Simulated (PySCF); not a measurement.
# C2N2S2Sm (Sm(NCS)2+): the cost of one run

Computed with PySCF 2.14.0. Level: PBE0, Sm lcecp-1-SVP with ECP51, N def2-SVP, C def2-SVP, S def2-SVP; scalar-relativistic core potentials, no spin–orbit coupling.

1 further run of the same task is left out (for a known fault of the program).

## 1. Starting geometry

7 atoms, charge 1, spin multiplicity 1.

Bond lengths: Sm1–N2 2.378 Å, Sm1–N5 2.378 Å, N2–C3 1.190 Å, C3–S4 1.610 Å, N5–C6 1.190 Å, C6–S7 1.610 Å. Angles: N2–Sm1–N5 131.8°, Sm1–N2–C3 180.0°, N2–C3–S4 180.0°, Sm1–N5–C6 180.0°, N5–C6–S7 180.0°.

As a file:

| atom | x (Å) | y (Å) | z (Å) |
| --- | --- | --- | --- |
| Sm1 | 0.0000 | 0.0000 | 0.0000 |
| N2 | 2.1710 | 0.0000 | 0.9716 |
| C3 | 3.2572 | 0.0000 | 1.4577 |
| S4 | 4.7267 | 0.0000 | 2.1153 |
| N5 | -2.1710 | 0.0000 | 0.9716 |
| C6 | -3.2572 | 0.0000 | 1.4577 |
| S7 | -4.7267 | 0.0000 | 2.1153 |

Formal oxidation states: Sm +3. Each metal's 5 4f electrons lie in its core potential, so multiplicities, spins and levels count the valence alone.

## 2. SCF at the start, singlet

Input file run.py (the lines that set the calculation):

```python
mol = gto.M(atom='''
Sm     0.00000     0.00000     0.00000
N      2.17100     0.00000     0.97160
C      3.25720     0.00000     1.45770
S      4.72670     0.00000     2.11530
N     -2.17100     0.00000     0.97160
C     -3.25720     0.00000     1.45770
S     -4.72670     0.00000     2.11530''',
    basis={'Sm': 'lcecp-1-SVP', 'N': 'def2-SVP', 'C': 'def2-SVP', 'S': 'def2-SVP'},
    ecp={'Sm': 'lcecp-1-SVP'},
    charge=1, spin=0)
mf = dft.RKS(mol, xc='PBE0')
mf.grids.atom_grid = (50, 194)  # f atoms: unpruned, at least (60, 302)
mf = mf.density_fit()  # fitting sets: Sm AutoAux, N def2-universal-JKFIT, C def2-universal-JKFIT, S def2-universal-JKFIT
mf.conv_tol = 1e-08; mf.max_cycle = 55
mf.kernel(dm0)  # dm0: free metal ions and neutral atoms
```

Started as:

```sh
> OMP_NUM_THREADS=2 python run.py
```

**Question.** How long does this run take on 2 threads of Arm Neoverse V1, shared host, and how much memory does it need?

About 4.8 s, with a peak of 0.63 GiB.
